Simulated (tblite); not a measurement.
**IPEA1-xTB run of ZnPNH2O (SMILES [NH]1P[O][Zn]1)**

What is the energy change on altering one bond length of ZnPNH2O at IPEA1-xTB? Input form: a Python script.

The results are computed with tblite 0.8.0.

31 further runs of the same task are left out: 31 set aside as unsound or not needed.

### 1 The molecule

ZnPNH2O has 6 atoms, charge 0, and is taken as a singlet. SMILES: `[NH]1P[O][Zn]1`. The shape comes from GFN2-xTB, which is rough for such elements, and wasn't checked as a minimum.

Bond lengths: N1–P2 1.587 Å, P2–O3 1.486 Å, N1–Zn4 2.237 Å, O3–Zn4 2.138 Å, N1–H5 1.012 Å, P2–H6 1.440 Å. Angles: N1–P2–O3 105.4°, P2–N1–Zn4 86.6°, P2–O3–Zn4 92.9°, N1–Zn4–O3 67.9°, N1–P2–H6 113.5°, O3–P2–H6 109.7°, P2–N1–H5 118.3°, Zn4–N1–H5 142.2°.

### 2 Energy and gradient at IPEA1-xTB

Contents of script.py:

```python
# IPEA1-xTB energy and gradient
import json
import numpy as np
from tblite.interface import Calculator

symbols = ["N", "P", "O", "Zn", "H", "H"]
numbers = np.array([7, 15, 8, 30, 1, 1])
positions = np.array([
    [-0.764820, 0.514360, -0.429940],
    [0.097820, 0.082950, 0.829940],
    [0.227770, -1.394390, 0.733110],
    [-0.081120, -1.390240, -1.382700],
    [-0.885160, 1.502070, -0.613100],
    [1.405510, 0.685250, 0.862690],
]) / 0.529177210903  # angstrom to bohr

tb = Calculator("IPEA1-xTB", numbers, positions, charge=0, uhf=0)
tb.set("accuracy", 0.1)
tb.add("spin-polarization", 1.0)
wfn = tb.singlepoint()

print(f"E(total): {wfn.get('energy'):.8f} Eh")
eps = np.atleast_2d(wfn.get("orbital-energies")) * 27.211386
occ = np.atleast_2d(wfn.get("orbital-occupations"))
filled = occ.sum(axis=0) if eps.shape[0] == 1 else occ[0]
homo = np.nonzero(filled > 0.5)[0].max()
print("  MO   occupation   energy/eV")
for i in range(max(0, homo - 4), min(eps.shape[1], homo + 5)):
    print(f"{i + 1:4d} {filled[i]:10.4f} {eps[0, i]:12.4f}")
mu = wfn.get("dipole") * 2.541746
print(f"|mu|: {np.linalg.norm(mu):.4f} D, components " + " ".join(f"{c:.4f}" for c in mu))
q = wfn.get("charges")
g = wfn.get("gradient")
print("atom     charge      dE/dx        dE/dy        dE/dz   (Eh/bohr)")
for i, s in enumerate(symbols):
    print(f"{s:<2}{i + 1:<3} {q[i]:9.4f} {g[i, 0]:12.7f} {g[i, 1]:12.7f} {g[i, 2]:12.7f}")
print(f"gradient norm {np.linalg.norm(g):.6f} Eh/bohr")
out = {k: np.asarray(wfn.get(k)).tolist() for k in ("energy", "gradient", "charges", "dipole", "orbital-energies", "orbital-occupations")}
out.update(symbols=symbols, positions=(positions * 0.529177210903).tolist())
json.dump(out, open("results.json", "w"))
```

Command:

```console
$ python script.py
```

The log of the run:

```text
------------------------------------------------------------
  cycle        total energy    energy error   density error
------------------------------------------------------------
      1     -11.85480641440  -1.1958050E+01   5.3957080E-01
      2     -12.11112757168  -2.5632116E-01   3.7604685E-01
      3     -12.67908790141  -5.6796033E-01   2.3738958E-01
      4     -12.33835596718   3.4073193E-01   2.4951557E-01
      5     -12.80571827729  -4.6736231E-01   1.0768809E-01
      6     -12.87615527447  -7.0436997E-02   6.0843401E-02
      7     -12.89764183514  -2.1486561E-02   1.5394537E-02
      8     -12.89855203458  -9.1019944E-04   1.0386348E-02
      9     -12.89890313255  -3.5109796E-04   4.9906441E-03
     10     -12.89897155419  -6.8421642E-05   2.8821369E-03
     11     -12.89900550721  -3.3953026E-05   5.9473515E-04
     12     -12.89900655608  -1.0488718E-06   3.8345510E-04
     13     -12.89900724798  -6.9189950E-07   3.5119732E-05
     14     -12.89900725439  -6.4072179E-09   2.1092060E-05
     15     -12.89900725592  -1.5256969E-09   6.1951992E-06
     16     -12.89900725610  -1.8429880E-10   8.6077521E-08
------------------------------------------------------------

 total:                                   0.010 sec
E(total): -12.89900726 Eh
  MO   occupation   energy/eV
   6     1.0000     -14.1307
   7     1.0000     -13.1619
   8     1.0000     -12.7397
   9     1.0000     -12.0000
  10     1.0000     -10.2493
  11     0.0000      -9.0393
  12     0.0000      -6.0718
  13     0.0000      -5.1468
  14     0.0000      -4.2631
|mu|: 4.1540 D, components 1.2069 3.9268 0.6157
atom     charge      dE/dx        dE/dy        dE/dz   (Eh/bohr)
N 1     -0.3361    0.0024720   -0.0123045    0.0068997
P 2      0.2280   -0.0422379    0.0141479    0.0049883
O 3     -0.3155    0.0033056   -0.0043012   -0.0020855
Zn4      0.2180    0.0025459   -0.0036732   -0.0093120
H 5      0.1681    0.0059923    0.0004263    0.0050651
H 6      0.0375    0.0279220    0.0057047   -0.0055555
gradient norm 0.057092 Eh/bohr
```

It took 0.31 s on 1 thread of Intel Xeon at 2.70GHz, shared host.

### 3 The distorted shape at the same level

Contents of script.py:

```python
# IPEA1-xTB energy and gradient
import json
import numpy as np
from tblite.interface import Calculator
from tblite.interface import symbols_to_numbers

geometry = """
N     -1.157099     0.333683    -0.439764
P     -0.294459    -0.097727     0.820116
O     -0.164509    -1.575067     0.723286
Zn    -0.473399    -1.570917    -1.392524
H     -1.277439     1.321393    -0.622924
H      1.405510     0.685250     0.862690
"""
lines = [l.split() for l in geometry.strip().splitlines()]
symbols = [l[0] for l in lines]
numbers = np.array(symbols_to_numbers(symbols))
positions = np.array([l[1:4] for l in lines], float) / 0.52917721

tb = Calculator("IPEA1-xTB", numbers, positions, charge=0, uhf=0)
tb.set("verbosity", 0)
tb.set("accuracy", 0.1)
tb.add("spin-polarization", 1.0)
sp = tb.singlepoint()

print(f"Total energy: {sp.get('energy') * 627.5095:.8f} kcal/mol")
eps = np.atleast_2d(sp.get("orbital-energies")) * 27.211386
occ = np.atleast_2d(sp.get("orbital-occupations"))
filled = occ.sum(axis=0) if eps.shape[0] == 1 else occ[0]
homo = np.nonzero(filled > 0.5)[0].max()
print(f"HOMO {eps[0, homo]:.4f} eV")
if homo + 1 < eps.shape[1]:
    print(f"LUMO {eps[0, homo + 1]:.4f} eV, gap {eps[0, homo + 1] - eps[0, homo]:.4f} eV")
mu = sp.get("dipole") * 2.541746
print(f"|mu|: {np.linalg.norm(mu):.4f} D, components " + " ".join(f"{c:.4f}" for c in mu))
q = sp.get("charges")
g = sp.get("gradient")
print("atom     charge      dE/dx        dE/dy        dE/dz   (Eh/bohr)")
for i, s in enumerate(symbols):
    print(f"{s:<2}{i + 1:<3} {q[i]:9.4f} {g[i, 0]:12.7f} {g[i, 1]:12.7f} {g[i, 2]:12.7f}")
print(f"gradient norm {np.linalg.norm(g):.6f} Eh/bohr")
out = {k: np.asarray(sp.get(k)).tolist() for k in ("energy", "gradient", "charges", "dipole", "orbital-energies", "orbital-occupations")}
out.update(symbols=symbols, positions=(positions * 0.529177210903).tolist())
json.dump(out, open("results.json", "w"))
```

Command:

```console
$ python script.py
```

The log of the run:

```text
Total energy: -8063.95412314 kcal/mol
HOMO -10.5012 eV
LUMO -9.3571 eV, gap 1.1441 eV
|mu|: 2.9497 D, components 0.2771 2.9177 -0.3327
atom     charge      dE/dx        dE/dy        dE/dz   (Eh/bohr)
N 1     -0.3292   -0.0038906   -0.0114633    0.0051694
P 2      0.2389   -0.0723117    0.0019521    0.0043305
O 3     -0.3095   -0.0004837   -0.0127512    0.0000551
Zn4      0.2435    0.0038947   -0.0053306   -0.0131545
H 5      0.1657    0.0058759    0.0007687    0.0049647
H 6     -0.0095    0.0669153    0.0268242   -0.0013652
gradient norm 0.105181 Eh/bohr
```

Wall time 0.25 s (1 thread of Intel Xeon at 2.70GHz, shared host).

### 4 Summary of results

Level: IPEA1-xTB.

| quantity | value |
| --- | --- |
| first shape: total energy | -12.89901 Eh |
| first shape: dipole moment | 4.15 D |
| first shape: HOMO energy | -10.25 eV |
| first shape: LUMO energy | -9.04 eV |
| first shape: HOMO–LUMO gap | 1.21 eV |
| first shape: largest force on an atom | 2.305 eV/Å |
| distorted shape: total energy | -12.85073 Eh |
| distorted shape: dipole moment | 2.95 D |
| distorted shape: HOMO energy | -10.50 eV |
| distorted shape: LUMO energy | -9.36 eV |
| distorted shape: HOMO–LUMO gap | 1.14 eV |
| distorted shape: largest force on an atom | 3.726 eV/Å |
| energy change with the P2–H6 bond stretched from 1.440 to 1.872 Å | 1.314 eV |

What this shows: With the P2–H6 bond stretched from 1.440 to 1.872 Å the energy rises by 1.31 eV (30 kcal/mol). The first shape isn't relaxed at this level, so the change isn't measured from a minimum. The largest force (first shape) is 2.30 eV/Å: the shape isn't a stationary point for this species at this level. Mulliken charges (first shape) run from -0.34 on N1 to +0.23 on P2.
